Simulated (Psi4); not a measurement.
# HF/3-21G run of C3H10Si (trimethylsilane)

What is the vertical ionisation energy of C3H10Si (trimethylsilane) at HF/3-21G? 

The results are computed with Psi4 1.11.

1 further run of the same task is left out (set aside as unsound or not needed).

## 1. The system as given

The species is C3H10Si (14 atoms), meant as a singlet with charge 0. As SMILES, `C[SiH](C)C`. The coordinates come from a PBE0-D4/def2-TZVP relaxation.

Bond lengths: C1–Si2 1.874 Å, Si2–C3 1.874 Å, Si2–C4 1.874 Å, C1–H5 1.093 Å, C1–H6 1.093 Å, C1–H7 1.094 Å, Si2–H8 1.494 Å, C3–H9 1.094 Å, C3–H10 1.093 Å, C3–H11 1.093 Å, C4–H12 1.093 Å, C4–H13 1.094 Å, C4–H14 1.093 Å. Some angles: C1–Si2–C3 110.3°, C1–Si2–C4 110.3°, C3–Si2–C4 110.3°, C1–Si2–H8 108.6°, C3–Si2–H8 108.6°, C4–Si2–H8 108.6°, Si2–C1–H5 111.2°, Si2–C1–H6 111.1°, Si2–C1–H7 110.9°, Si2–C3–H9 110.9°.

## 2. Energy and forces at HF/3-21G

calc.dat

```
memory 1.6 GB

molecule {
  0 1
  C     -1.80808996     2.04581750    -1.96229161
  Si    -0.64023921    -0.02759000     0.65932544
  C      2.34212656     1.29276164     2.03674682
  C     -0.09694295    -3.31968188    -0.52458797
  H     -3.56799190     1.31751705    -2.76070090
  H     -2.16543717     3.96596822    -1.29087192
  H     -0.41876331     2.15674443    -3.48824545
  H     -2.60687719    -0.11206076     2.68416699
  H      3.83425431     1.38611411     0.61000359
  H      3.02696331     0.11999761     3.59274731
  H      2.04430572     3.20138503     2.76712596
  H     -1.83076667    -4.12716186    -1.30353308
  H      1.33584740    -3.33971298    -2.01388113
  H      0.55161106    -4.56009811     0.99399594
  units au
  symmetry c1
}

set globals {
  puream        true
  e_convergence 1e-09
  d_convergence 1e-08
  scf_type      pk
}

e_tot = gradient('hf/3-21G')
print_variables()
```

On the command line:

```sh
psi4 -n 1 calc.dat calc.out
```

calc.out, cut to the lines that bear on the results:

```text
[...]
  Running in c1 symmetry.
[...]
  Nuclear repulsion =  175.332631918618233
[...]
  Multiplicity = 1
[...]
  Nalpha       = 21
  Nbeta        = 21
[...]
    Number of basis functions: 60
[...]
   @RHF iter   1:  -406.10054589852280   -8.81369e-01   6.82759e-03 DIIS/ADIIS
[...]
   @RHF iter   9:  -406.20339417760425   -2.38742e-12   3.29648e-09 DIIS
[...]
    Orbital Energies [Eh]
    ---------------------
    Doubly Occupied:
       1A    -68.286903     2A    -11.141679     3A    -11.141558
       4A    -11.141554     5A     -6.091000     6A     -4.187332
       7A     -4.186786     8A     -4.186785     9A     -0.971947
      10A     -0.925225    11A     -0.925211    12A     -0.653962
      13A     -0.574663    14A     -0.561356    15A     -0.561338
      16A     -0.540696    17A     -0.540678    18A     -0.529442
      19A     -0.433558    20A     -0.427601    21A     -0.427578
[...]
  @RHF Final Energy:  -406.20339417760425
   => Energetics <=
    Nuclear Repulsion Energy =            175.3326319186182332
    One-Electron Energy =                -906.1983491252797194
    Two-Electron Energy =                 324.6623230290571769
    Total Energy =                       -406.2033941776042525
[...]
 Multipole Moments:
 ------------------------------------------------------------------------------------
     Multipole            Electronic (a.u.)      Nuclear  (a.u.)        Total (a.u.)
 ------------------------------------------------------------------------------------
 L = 1.  Multiply by 2.5417464519 to convert [e a0] to [Debye]
 Dipole X            :         -0.7779139            0.9301532            0.1522393
 Dipole Y            :         -0.0336414            0.0400075            0.0063661
 Dipole Z            :          0.8012852           -0.9578712           -0.1565860
 Magnitude           :                                                    0.2184868
[...]
  -Total Gradient:
     Atom            X                  Y                   Z
    ------   -----------------  -----------------  -----------------
       1        0.007081778484    -0.012094891587     0.015006784280
       2        0.010444698440     0.000414418502    -0.010710621182
       3       -0.017118128780    -0.007637874993    -0.008352376740
       4       -0.002951287125     0.019233409097     0.006624283229
       5       -0.003928958718    -0.002203740365    -0.001218367222
       6       -0.000630814518     0.004069247315     0.002263175453
       7        0.003623930136    -0.000320481732    -0.002901801883
       8        0.000997014886     0.000044329860    -0.001034423789
       9        0.002702897701    -0.000156546066    -0.003757904982
      10        0.000868433348    -0.003103720895     0.003419306373
      11       -0.001462475942     0.004181980946     0.001453604333
      12       -0.004258476326    -0.001130557041    -0.001500166598
[...]
```

Wall time 2 s (1 thread of Intel Xeon 6975P-C (Granite Rapids), shared host); peak memory 0.2 GiB.

## 3. The doublet cation at the same level

c3h10si.dat

```
memory 1600 mb

molecule {
  1 2
  C
  Si 1 R2
  C 2 R3 1 A3
  C 2 R4 3 A4 1 D4
  H 1 R5 2 A5 4 D5
  H 1 R6 5 A6 2 D6
  H 1 R7 5 A7 6 D7
  H 2 R8 4 A8 1 D8
  H 3 R9 2 A9 8 D9
  H 3 R10 9 A10 2 D10
  H 3 R11 10 A11 9 D11
  H 4 R12 2 A12 8 D12
  H 4 R13 12 A13 2 D13
  H 4 R14 12 A14 13 D14

  R2 = 1.873599
  R3 = 1.873551
  A3 = 110.33611
  R4 = 1.873518
  A4 = 110.34071
  D4 = 122.18788
  R5 = 1.092867
  A5 = 111.15067
  D5 = 58.89097
  R6 = 1.092912
  A6 = 107.82447
  D6 = -122.0578
  R7 = 1.093627
  A7 = 107.83938
  D7 = -116.20878
  R8 = 1.494378
  A8 = 108.59178
  D8 = 118.90162
  R9 = 1.093587
  A9 = 110.88281
  D9 = 179.99727
  R10 = 1.092916
  A10 = 107.84062
  D10 = 121.89132
  R11 = 1.092849
  A11 = 107.82801
  D11 = -116.21731
  R12 = 1.092841
  A12 = 111.15351
  D12 = 60.07465
  R13 = 1.093655
  A13 = 107.84533
  D13 = -121.73572
  R14 = 1.092895
  A14 = 107.8272
  D14 = -116.20474
  symmetry c1
}

set basis 3-21G
set reference uhf
set puream true
set e_convergence 1e-09
set d_convergence 1e-08
set scf_type pk
set maxiter 200

gradient("hf")
```

On the command line:

```sh
psi4 c3h10si.dat c3h10si.out -n 1
```

c3h10si.out, cut to the lines that bear on the results:

```text
[...]
  Running in c1 symmetry.
[...]
  Nuclear repulsion =  175.332639497885310
[...]
  Multiplicity = 2
[...]
  Nalpha       = 21
  Nbeta        = 20
[...]
    Number of basis functions: 60
[...]
   @UHF iter   1:  -405.70579784040609   -4.86620e-01   6.21492e-03 ADIIS/DIIS
[...]
   @UHF iter  18:  -405.81182302449162   -2.34991e-10   8.00264e-09 DIIS
[...]
   @S^2 Observed:                7.652045761E-01
[...]
  @UHF Final Energy:  -405.81182302449162
   => Energetics <=
    Nuclear Repulsion Energy =            175.3326394978853102
    One-Electron Energy =                -896.7232127760705680
    Two-Electron Energy =                 315.5787502536936131
    Total Energy =                       -405.8118230244916163
  UHF NO Occupations:
  HONO-2 :   19  A 1.9991991
  HONO-1 :   20  A 1.9942138
[...]
  -Total Gradient:
     Atom            X                  Y                   Z
    ------   -----------------  -----------------  -----------------
       1       -0.033094127447    -0.018239146006     0.018461439586
       2        0.108386660101     0.059858180081     0.041577878057
       3       -0.033011253263     0.010841587610    -0.023524348921
       4       -0.008346486359    -0.033711223995    -0.023496144688
       5        0.001148809772     0.006227321250     0.001621985548
       6        0.005906001211    -0.002367649727     0.001601009204
       7        0.001735245148     0.000960377693    -0.010231742451
       8       -0.052036737707    -0.028734143029    -0.019947918397
       9        0.001732635520    -0.009214222223     0.004442236616
      10        0.001146296513     0.003702852037     0.005303028317
      11        0.005879205801     0.000718113605    -0.002761840276
      12        0.003723171760     0.004589325040    -0.002760598632
[...]
```

It took 2 s on 1 thread of Intel Xeon 6975P-C (Granite Rapids), shared host; peak memory 0.2 GiB.

## 4. Summary of results

Level: HF/3-21G.

| quantity | value |
| --- | --- |
| singlet C3H10Si: total energy | -406.20339 Eh |
| singlet C3H10Si: dipole moment | 0.56 D |
| singlet C3H10Si: HOMO energy | -11.63 eV |
| singlet C3H10Si: LUMO energy | 6.25 eV |
| singlet C3H10Si: HOMO–LUMO gap | 17.88 eV |
| singlet C3H10Si: largest force on an atom | 1.057 eV/Å |
| doublet cation: total energy | -405.81182 Eh |
| doublet cation: HOMO energy (highest over α and β) | -16.97 eV |
| doublet cation: LUMO energy (lowest over α and β) | -9.50 eV |
| doublet cation: ⟨S²⟩ | 0.765 |
| doublet cation: largest force on an atom | 6.716 eV/Å |
| vertical ionisation energy (to the doublet cation) | 10.655 eV |

**Reading.** Removing an electron at fixed nuclei costs 10.66 eV (246 kcal/mol). The largest force (singlet C3H10Si) is 1.06 eV/Å: the shape isn't a stationary point for this species at this level. −ε(HOMO) before ionisation, 11.63 eV, is 0.98 eV above this ionisation energy.
